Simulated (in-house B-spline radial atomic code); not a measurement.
# Og⁴⁺: excited configurations in jj coupling

Aim: the energies of several excited configurations of Og⁴⁺ above a reference configuration, each from its own self-consistent run.

Program: in-house B-spline radial atomic code version 1. Level of theory: Dirac-Hartree-Fock, average of configuration, Fermi nucleus, basis-set limit. These are calculated values, not measurements, unless marked.

## 1. Starting point

* element: oganesson (Z = 118)
* charge: +4
* electrons: 114
* configuration: 1s2 2s2 2p6 3s2 3p6 3d10 4s2 4p6 4d10 4f14 5s2 5p6 5d10 5f14 6s2 6p6 6d10 7s2 7p-2
* Hamiltonian: Dirac-Coulomb
* nucleus: Fermi, rms radius 6.135 fm

In configurations, a minus sign after the shell means j = l − 1/2 and a plus sign j = l + 1/2; the count of electrons follows.

The configuration is taken from the isoelectronic series, and need not be the lowest at this charge.

The run's settings:

```ini
Z = 118
electrons = 114.0
configuration = 1s2 2s2 2p6 3s2 3p6 3d10 4s2 4p6 4d10 4f14 5s2 5p6 5d10 5f14 6s2 6p6 6d10 7s2 7p-2
hamiltonian = dirac
method = hf
spin_polarised = False
nucleus = fermi
rms_radius = 6.1351936736526005
mass_number = 295
atomic_mass = 295.216178
speed_of_light = 137.035999084
```

This reference run was done before. Its total energy is -54803.531765 hartree, and its levels are (the highest eight at most):

```csv
orbital,occupation,energy (eV),<r> (bohr)
6p1/2,2,-230.61,0.8512
5f5/2,6,-215.31,0.6064
5f7/2,8,-205.20,0.6201
6p3/2,4,-152.42,1.061
6d3/2,4,-85.799,1.254
6d5/2,6,-78.092,1.317
7s1/2,2,-70.423,1.738
7p1/2,2,-55.508,1.932
```

## 2. Configuration 1s2 2s2 2p6 3s2 3p6 3d10 4s2 4p6 4d10 4f14 5s2 5p6 5d10 5f14 6s2 6p6 6d-4 6d+5 7s2 7p+2 9s1

The run's settings:

```ini
Z = 118
electrons = 114.0
configuration = 1s2 2s2 2p6 3s2 3p6 3d10 4s2 4p6 4d10 4f14 5s2 5p6 5d10 5f14 6s2 6p6 6d-4 6d+5 7s2 7p+2 9s1
hamiltonian = dirac
method = hf
spin_polarised = False
nucleus = fermi
rms_radius = 6.1351936736526005
mass_number = 295
atomic_mass = 295.216178
speed_of_light = 137.035999084
```

Main fields of the result record, rounded:

```text
status: converged
iterations: 10
energy [hartree]: {"total": -54800.2357096, "kinetic": 83629.2915201, "nuclear": -156541.71426, "coulomb": 18858.7234304, "exact_exchange": -746.536400555}
breit [hartree]: {"gaunt": 109.8554, "retardation": -10.85697, "frequency_dependence": -3.194029}
qed [hartree]: {"uehling": -46.84425, "wichmann_kroll": 3.025541}
recoil [hartree]: 0.04427386
orbitals [hartree, bohr; first row names the columns]:
  - ["name", "occ", "eps", "<r>"]
  - ["1s1/2", 2.0, -8187.2754, 0.0088238]
  - ["2s1/2", 2.0, -1720.8004, 0.036121]
  - ["2p1/2", 2.0, -1683.7301, 0.027434]
  - ["2p3/2", 4.0, -1140.5627, 0.041968]
  - ["3s1/2", 2.0, -473.19874, 0.096759]
  - ["3p1/2", 2.0, -453.73382, 0.088795]
  - ["3p3/2", 4.0, -320.34492, 0.11464]
  - ["3d3/2", 4.0, -288.66191, 0.097521]
  - ["3d5/2", 6.0, -267.68543, 0.1043]
  - ["4s1/2", 2.0, -142.97996, 0.20796]
  - ["4p1/2", 2.0, -133.02263, 0.20281]
  - ["4p3/2", 4.0, -94.027291, 0.2485]
  - ["4d3/2", 4.0, -78.269699, 0.23947]
  - ["4d5/2", 6.0, -72.351672, 0.25122]
  - ["4f5/2", 6.0, -51.795905, 0.23011]
  - ["4f7/2", 8.0, -50.046014, 0.23552]
  - ["5s1/2", 2.0, -41.881426, 0.40984]
  - ["5p1/2", 2.0, -37.175846, 0.41408]
  - ["5p3/2", 4.0, -25.653471, 0.49972]
  - ["5d3/2", 4.0, -18.654216, 0.52236]
  - ["5d5/2", 6.0, -17.056663, 0.54696]
  - ["5f5/2", 6.0, -8.4970203, 0.60582]
  - ["5f7/2", 8.0, -8.1240277, 0.61908]
  - ["6s1/2", 2.0, -10.953031, 0.8101]
  - ["6p1/2", 2.0, -9.0322177, 0.85106]
  - ["6p3/2", 4.0, -6.1249402, 1.0494]
  - ["6d3/2", 4.0, -3.6417509, 1.2182]
  - ["6d5/2", 5.0, -3.373933, 1.2898]
  - ["7s1/2", 2.0, -2.9528045, 1.695]
  - ["7p3/2", 2.0, -1.8056811, 2.2953]
  - ["9s1/2", 1.0, -0.65090546, 5.8903]
sum_r [bohr^k]: {"-1": 1328.198, "1": 60.02199, "2": 93.8166}
energy_minus_base [hartree]: 3.29605534
```

It took 1.7 s on 1 thread, shared host.

energy_minus_base is the energy less that of the reference run.

## 3. Run with 1s2 2s2 2p6 3s2 3p6 3d10 4s2 4p6 4d10 4f14 5s2 5p6 5d10 5f14 6s2 6p6 6d10 7s1 7p+2 7f+1

The run's settings:

```ini
Z = 118
electrons = 114.0
configuration = 1s2 2s2 2p6 3s2 3p6 3d10 4s2 4p6 4d10 4f14 5s2 5p6 5d10 5f14 6s2 6p6 6d10 7s1 7p+2 7f+1
hamiltonian = dirac
method = hf
spin_polarised = False
nucleus = fermi
rms_radius = 6.1351936736526005
mass_number = 295
atomic_mass = 295.216178
speed_of_light = 137.035999084
```

Results of the run:

```text
status: converged
iterations: 10
energy [hartree]: {"total": -54800.5115388, "kinetic": 83625.5177138, "nuclear": -156553.834912, "coulomb": 18874.6578595, "exact_exchange": -746.852200376}
breit [hartree]: {"gaunt": 109.8492, "retardation": -10.85658, "frequency_dependence": -3.194274}
qed [hartree]: {"uehling": -46.83846, "wichmann_kroll": 3.025208}
recoil [hartree]: 0.04427492
orbitals [hartree, bohr; first row names the columns]:
  - ["name", "occ", "eps", "<r>"]
  - ["1s1/2", 2.0, -8187.1372, 0.0088238]
  - ["2s1/2", 2.0, -1720.6458, 0.036121]
  - ["2p1/2", 2.0, -1683.5797, 0.027434]
  - ["2p3/2", 4.0, -1140.4103, 0.041968]
  - ["3s1/2", 2.0, -473.04336, 0.09676]
  - ["3p1/2", 2.0, -453.58016, 0.088795]
  - ["3p3/2", 4.0, -320.19279, 0.11464]
  - ["3d3/2", 4.0, -288.50769, 0.097522]
  - ["3d5/2", 6.0, -267.53422, 0.1043]
  - ["4s1/2", 2.0, -142.82772, 0.20797]
  - ["4p1/2", 2.0, -132.87205, 0.20281]
  - ["4p3/2", 4.0, -93.878479, 0.2485]
  - ["4d3/2", 4.0, -78.120053, 0.23948]
  - ["4d5/2", 6.0, -72.20589, 0.25121]
  - ["4f5/2", 6.0, -51.646673, 0.23011]
  - ["4f7/2", 8.0, -49.898333, 0.23552]
  - ["5s1/2", 2.0, -41.732264, 0.40992]
  - ["5p1/2", 2.0, -37.028539, 0.4141]
  - ["5p3/2", 4.0, -25.510328, 0.49966]
  - ["5d3/2", 4.0, -18.508342, 0.52241]
  - ["5d5/2", 6.0, -16.918449, 0.54645]
  - ["5f5/2", 6.0, -8.3536256, 0.60616]
  - ["5f7/2", 8.0, -7.9856445, 0.61983]
  - ["6s1/2", 2.0, -10.809392, 0.81318]
  - ["6p1/2", 2.0, -8.894593, 0.8523]
  - ["6p3/2", 4.0, -6.0326504, 1.0514]
  - ["6d3/2", 4.0, -3.5295967, 1.2246]
  - ["6d5/2", 6.0, -3.2727262, 1.2981]
  - ["7s1/2", 1.0, -2.9040293, 1.706]
  - ["7p3/2", 2.0, -1.7387346, 2.3352]
  - ["7f7/2", 1.0, -0.60080553, 5.1196]
sum_r [bohr^k]: {"-1": 1328.3, "1": 59.03394, "2": 84.44193}
energy_minus_base [hartree]: 3.02022613
```

Run time: 1.7 s. Hardware: 1 thread, shared host.

## 4. 1s2 2s2 2p6 3s2 3p6 3d10 4s2 4p6 4d10 4f14 5s2 5p6 5d10 5f14 6s2 6p-1 6p+4 6d10 7s2 7p+2 10d+1

The run's settings:

```ini
Z = 118
electrons = 114.0
configuration = 1s2 2s2 2p6 3s2 3p6 3d10 4s2 4p6 4d10 4f14 5s2 5p6 5d10 5f14 6s2 6p-1 6p+4 6d10 7s2 7p+2 10d+1
hamiltonian = dirac
method = hf
spin_polarised = False
nucleus = fermi
rms_radius = 6.1351936736526005
mass_number = 295
atomic_mass = 295.216178
speed_of_light = 137.035999084
```

Results of the run:

```text
status: converged
iterations: 10
energy [hartree]: {"total": -54794.3534504, "kinetic": 83610.6241186, "nuclear": -156485.126827, "coulomb": 18825.8138271, "exact_exchange": -745.664569392}
breit [hartree]: {"gaunt": 109.8136, "retardation": -10.85431, "frequency_dependence": -3.196773}
qed [hartree]: {"uehling": -46.83694, "wichmann_kroll": 3.024978}
recoil [hartree]: 0.04433115
orbitals [hartree, bohr; first row names the columns]:
  - ["name", "occ", "eps", "<r>"]
  - ["1s1/2", 2.0, -8187.6959, 0.0088238]
  - ["2s1/2", 2.0, -1721.1492, 0.03612]
  - ["2p1/2", 2.0, -1684.0765, 0.027434]
  - ["2p3/2", 4.0, -1140.9062, 0.041968]
  - ["3s1/2", 2.0, -473.52275, 0.096758]
  - ["3p1/2", 2.0, -454.04804, 0.088797]
  - ["3p3/2", 4.0, -320.66848, 0.11464]
  - ["3d3/2", 4.0, -288.9823, 0.09752]
  - ["3d5/2", 6.0, -268.01029, 0.1043]
  - ["4s1/2", 2.0, -143.29817, 0.20795]
  - ["4p1/2", 2.0, -133.32667, 0.20283]
  - ["4p3/2", 4.0, -94.344794, 0.24849]
  - ["4d3/2", 4.0, -78.582214, 0.23946]
  - ["4d5/2", 6.0, -72.672748, 0.25119]
  - ["4f5/2", 6.0, -52.111654, 0.23009]
  - ["4f7/2", 8.0, -50.365097, 0.2355]
  - ["5s1/2", 2.0, -42.188396, 0.40979]
  - ["5p1/2", 2.0, -37.456452, 0.4145]
  - ["5p3/2", 4.0, -25.957413, 0.49918]
  - ["5d3/2", 4.0, -18.932685, 0.5211]
  - ["5d5/2", 6.0, -17.359573, 0.54559]
  - ["5f5/2", 6.0, -8.7668704, 0.6032]
  - ["5f7/2", 8.0, -8.4129097, 0.6173]
  - ["6s1/2", 2.0, -11.109151, 0.80835]
  - ["6p1/2", 1.0, -9.2962893, 0.84711]
  - ["6p3/2", 4.0, -6.3410408, 1.0449]
  - ["6d3/2", 4.0, -3.7631239, 1.2136]
  - ["6d5/2", 6.0, -3.5392001, 1.2768]
  - ["7s1/2", 2.0, -3.0793333, 1.6817]
  - ["7p3/2", 2.0, -1.9094988, 2.2721]
  - ["10d5/2", 1.0, -0.28875313, 12.52]
sum_r [bohr^k]: {"-1": 1327.718, "1": 66.8501, "2": 230.5761}
energy_minus_base [hartree]: 9.17831459
```

Wall time 1.8 s (1 thread, shared host).

## 5. Run with 1s2 2s2 2p6 3s2 3p6 3d10 4s2 4p6 4d10 4f14 5s2 5p6 5d-3 5d+6 5f14 6s2 6p6 6d10 7s2 7p-2 7p+1

The run's settings:

```ini
Z = 118
electrons = 114.0
configuration = 1s2 2s2 2p6 3s2 3p6 3d10 4s2 4p6 4d10 4f14 5s2 5p6 5d-3 5d+6 5f14 6s2 6p6 6d10 7s2 7p-2 7p+1
hamiltonian = dirac
method = hf
spin_polarised = False
nucleus = fermi
rms_radius = 6.1351936736526005
mass_number = 295
atomic_mass = 295.216178
speed_of_light = 137.035999084
```

Results of the run:

```text
status: converged
iterations: 10
energy [hartree]: {"total": -54787.3656686, "kinetic": 83620.1733918, "nuclear": -156509.937594, "coulomb": 18847.3736339, "exact_exchange": -744.975100106}
breit [hartree]: {"gaunt": 109.8325, "retardation": -10.85369, "frequency_dependence": -3.193399}
qed [hartree]: {"uehling": -46.84959, "wichmann_kroll": 3.025922}
recoil [hartree]: 0.04428361
orbitals [hartree, bohr; first row names the columns]:
  - ["name", "occ", "eps", "<r>"]
  - ["1s1/2", 2.0, -8187.5849, 0.0088238]
  - ["2s1/2", 2.0, -1721.1244, 0.03612]
  - ["2p1/2", 2.0, -1684.0509, 0.027433]
  - ["2p3/2", 4.0, -1140.89, 0.041967]
  - ["3s1/2", 2.0, -473.46499, 0.096755]
  - ["3p1/2", 2.0, -454.00448, 0.08879]
  - ["3p3/2", 4.0, -320.60326, 0.11463]
  - ["3d3/2", 4.0, -288.91081, 0.097522]
  - ["3d5/2", 6.0, -267.95628, 0.10429]
  - ["4s1/2", 2.0, -143.19569, 0.20794]
  - ["4p1/2", 2.0, -133.22493, 0.2028]
  - ["4p3/2", 4.0, -94.234455, 0.24844]
  - ["4d3/2", 4.0, -78.443251, 0.23967]
  - ["4d5/2", 6.0, -72.563639, 0.25111]
  - ["4f5/2", 6.0, -51.995811, 0.22996]
  - ["4f7/2", 8.0, -50.259665, 0.23539]
  - ["5s1/2", 2.0, -41.977075, 0.40914]
  - ["5p1/2", 2.0, -37.182322, 0.4129]
  - ["5p3/2", 4.0, -25.701245, 0.49825]
  - ["5d3/2", 3.0, -18.689369, 0.52277]
  - ["5d5/2", 6.0, -17.098878, 0.5437]
  - ["5f5/2", 6.0, -8.4097562, 0.60083]
  - ["5f7/2", 8.0, -8.1256943, 0.61263]
  - ["6s1/2", 2.0, -10.824659, 0.80498]
  - ["6p1/2", 2.0, -8.882916, 0.8429]
  - ["6p3/2", 4.0, -5.9377931, 1.0431]
  - ["6d3/2", 4.0, -3.4058026, 1.2197]
  - ["6d5/2", 6.0, -3.114876, 1.281]
  - ["7s1/2", 2.0, -2.7539856, 1.7013]
  - ["7p1/2", 2.0, -2.1645318, 1.8754]
  - ["7p3/2", 1.0, -1.6028544, 2.3642]
sum_r [bohr^k]: {"-1": 1327.928, "1": 56.22565, "2": 59.18842}
energy_minus_base [hartree]: 16.1660963
```

Wall time 1.6 s (1 thread, shared host).

## 6. Run with 1s2 2s2 2p6 3s2 3p6 3d10 4s2 4p6 4d10 4f14 5s2 5p6 5d10 5f14 6s2 6p-2 6p+3 6d10 7s2 7p-2 9p-1

The run's settings:

```ini
Z = 118
electrons = 114.0
configuration = 1s2 2s2 2p6 3s2 3p6 3d10 4s2 4p6 4d10 4f14 5s2 5p6 5d10 5f14 6s2 6p-2 6p+3 6d10 7s2 7p-2 9p-1
hamiltonian = dirac
method = hf
spin_polarised = False
nucleus = fermi
rms_radius = 6.1351936736526005
mass_number = 295
atomic_mass = 295.216178
speed_of_light = 137.035999084
```

Results of the run:

```text
status: converged
iterations: 10
energy [hartree]: {"total": -54798.5836021, "kinetic": 83632.0594295, "nuclear": -156547.0215, "coulomb": 18862.962361, "exact_exchange": -746.583892477}
breit [hartree]: {"gaunt": 109.8551, "retardation": -10.85467, "frequency_dependence": -3.188471}
qed [hartree]: {"uehling": -46.84784, "wichmann_kroll": 3.025798}
recoil [hartree]: 0.04426004
orbitals [hartree, bohr; first row names the columns]:
  - ["name", "occ", "eps", "<r>"]
  - ["1s1/2", 2.0, -8187.2509, 0.0088238]
  - ["2s1/2", 2.0, -1720.7771, 0.036121]
  - ["2p1/2", 2.0, -1683.7179, 0.027433]
  - ["2p3/2", 4.0, -1140.5374, 0.041968]
  - ["3s1/2", 2.0, -473.16805, 0.09676]
  - ["3p1/2", 2.0, -453.71145, 0.088794]
  - ["3p3/2", 4.0, -320.31255, 0.11464]
  - ["3d3/2", 4.0, -288.63447, 0.097521]
  - ["3d5/2", 6.0, -267.65821, 0.1043]
  - ["4s1/2", 2.0, -142.94693, 0.20797]
  - ["4p1/2", 2.0, -132.99964, 0.2028]
  - ["4p3/2", 4.0, -93.992069, 0.24852]
  - ["4d3/2", 4.0, -78.242367, 0.23947]
  - ["4d5/2", 6.0, -72.324046, 0.25121]
  - ["4f5/2", 6.0, -51.768352, 0.23011]
  - ["4f7/2", 8.0, -50.017852, 0.23551]
  - ["5s1/2", 2.0, -41.841376, 0.40991]
  - ["5p1/2", 2.0, -37.152452, 0.41398]
  - ["5p3/2", 4.0, -25.610313, 0.50027]
  - ["5d3/2", 4.0, -18.62563, 0.52229]
  - ["5d5/2", 6.0, -17.024834, 0.54601]
  - ["5f5/2", 6.0, -8.4635266, 0.60511]
  - ["5f7/2", 8.0, -8.0864488, 0.61838]
  - ["6s1/2", 2.0, -10.849574, 0.80808]
  - ["6p1/2", 2.0, -8.9820431, 0.84715]
  - ["6p3/2", 3.0, -6.0791714, 1.0513]
  - ["6d3/2", 4.0, -3.5900755, 1.2306]
  - ["6d5/2", 6.0, -3.2627402, 1.2932]
  - ["7s1/2", 2.0, -2.9285313, 1.6917]
  - ["7p1/2", 2.0, -2.3597659, 1.8561]
  - ["9p1/2", 1.0, -0.57216048, 6.5045]
sum_r [bohr^k]: {"-1": 1328.243, "1": 60.04129, "2": 99.11005}
energy_minus_base [hartree]: 4.94816288
```

It took 1.7 s on 1 thread, shared host.

## 7. Configuration 1s2 2s2 2p6 3s2 3p6 3d10 4s2 4p6 4d10 4f14 5s2 5p6 5d10 5f14 6s2 6p-2 6p+3 6d10 7s2 7p-1 7p+1 11p-1

The run's settings:

```ini
Z = 118
electrons = 114.0
configuration = 1s2 2s2 2p6 3s2 3p6 3d10 4s2 4p6 4d10 4f14 5s2 5p6 5d10 5f14 6s2 6p-2 6p+3 6d10 7s2 7p-1 7p+1 11p-1
hamiltonian = dirac
method = hf
spin_polarised = False
nucleus = fermi
rms_radius = 6.1351936736526005
mass_number = 295
atomic_mass = 295.216178
speed_of_light = 137.035999084
```

Results of the run:

```text
status: converged
iterations: 11
energy [hartree]: {"total": -54797.7378513, "kinetic": 83628.5938898, "nuclear": -156524.634482, "coulomb": 18844.274713, "exact_exchange": -745.971971942}
breit [hartree]: {"gaunt": 109.8491, "retardation": -10.85466, "frequency_dependence": -3.189716}
qed [hartree]: {"uehling": -46.84613, "wichmann_kroll": 3.025671}
recoil [hartree]: 0.0442684
orbitals [hartree, bohr; first row names the columns]:
  - ["name", "occ", "eps", "<r>"]
  - ["1s1/2", 2.0, -8187.4282, 0.0088238]
  - ["2s1/2", 2.0, -1720.9434, 0.036121]
  - ["2p1/2", 2.0, -1683.8822, 0.027433]
  - ["2p3/2", 4.0, -1140.7031, 0.041968]
  - ["3s1/2", 2.0, -473.33245, 0.096759]
  - ["3p1/2", 2.0, -453.87311, 0.088794]
  - ["3p3/2", 4.0, -320.47722, 0.11464]
  - ["3d3/2", 4.0, -288.79797, 0.097521]
  - ["3d5/2", 6.0, -267.82221, 0.1043]
  - ["4s1/2", 2.0, -143.11113, 0.20797]
  - ["4p1/2", 2.0, -133.16047, 0.2028]
  - ["4p3/2", 4.0, -94.156506, 0.24852]
  - ["4d3/2", 4.0, -78.405248, 0.23947]
  - ["4d5/2", 6.0, -72.487878, 0.25121]
  - ["4f5/2", 6.0, -51.931462, 0.2301]
  - ["4f7/2", 8.0, -50.181478, 0.23551]
  - ["5s1/2", 2.0, -42.005452, 0.40989]
  - ["5p1/2", 2.0, -37.311232, 0.41402]
  - ["5p3/2", 4.0, -25.774465, 0.5002]
  - ["5d3/2", 4.0, -18.785963, 0.52222]
  - ["5d5/2", 6.0, -17.18761, 0.54599]
  - ["5f5/2", 6.0, -8.6239747, 0.60506]
  - ["5f7/2", 8.0, -8.2486242, 0.61832]
  - ["6s1/2", 2.0, -11.012129, 0.80801]
  - ["6p1/2", 2.0, -9.1326792, 0.84865]
  - ["6p3/2", 3.0, -6.2418886, 1.048]
  - ["6d3/2", 4.0, -3.7282238, 1.2212]
  - ["6d5/2", 6.0, -3.4162282, 1.2901]
  - ["7s1/2", 2.0, -3.0415442, 1.6897]
  - ["7p1/2", 1.0, -2.5063089, 1.8496]
  - ["7p3/2", 1.0, -1.8816547, 2.298]
  - ["11p1/2", 1.0, -0.28169372, 13.341]
sum_r [bohr^k]: {"-1": 1328.053, "1": 67.24502, "2": 252.0951}
energy_minus_base [hartree]: 5.79391363
```

It took 1.9 s on 1 thread, shared host.

## 8. The excitation energies

| net move | configuration | energy above the reference (eV) | largest <r> (bohr) |
| --- | --- | --- | --- |
| 2×7p1/2, 7s → 7f7/2, 2×7p3/2 | 1s2 2s2 2p6 3s2 3p6 3d10 4s2 4p6 4d10 4f14 5s2 5p6 5d10 5f14 6s2 6p6 6d10 7s1 7p+2 7f+1 | 82.185 | 5.12 |
| 6d5/2, 2×7p1/2 → 2×7p3/2, 9s | 1s2 2s2 2p6 3s2 3p6 3d10 4s2 4p6 4d10 4f14 5s2 5p6 5d10 5f14 6s2 6p6 6d-4 6d+5 7s2 7p+2 9s1 | 89.690 | 5.89 |
| 6p3/2 → 9p1/2 | 1s2 2s2 2p6 3s2 3p6 3d10 4s2 4p6 4d10 4f14 5s2 5p6 5d10 5f14 6s2 6p-2 6p+3 6d10 7s2 7p-2 9p-1 | 134.65 | 6.50 |
| 6p3/2, 7p1/2 → 11p1/2, 7p3/2 | 1s2 2s2 2p6 3s2 3p6 3d10 4s2 4p6 4d10 4f14 5s2 5p6 5d10 5f14 6s2 6p-2 6p+3 6d10 7s2 7p-1 7p+1 11p-1 | 157.66 | 13.3 |
| 6p1/2, 2×7p1/2 → 10d5/2, 2×7p3/2 | 1s2 2s2 2p6 3s2 3p6 3d10 4s2 4p6 4d10 4f14 5s2 5p6 5d10 5f14 6s2 6p-1 6p+4 6d10 7s2 7p+2 10d+1 | 249.75 | 12.5 |
| 5d3/2 → 7p3/2 | 1s2 2s2 2p6 3s2 3p6 3d10 4s2 4p6 4d10 4f14 5s2 5p6 5d-3 5d+6 5f14 6s2 6p6 6d10 7s2 7p-2 7p+1 | 439.90 | 2.36 |

**Reading.** At the bottom stands 2×7p1/2, 7s → 7f7/2, 2×7p3/2 (82.185 eV), at the top 5d3/2 → 7p3/2 (439.90 eV). Koopmans' estimate of the ionisation threshold is 55.508 eV; 6 configurations exceed it by over 2 % and could autoionise. Two partly filled shells share a symmetry and can mix in the average, which may lower the energy, for: 6p3/2, 7p1/2 → 11p1/2, 7p3/2. These are averages over configurations, without correlation, not spectroscopic levels.
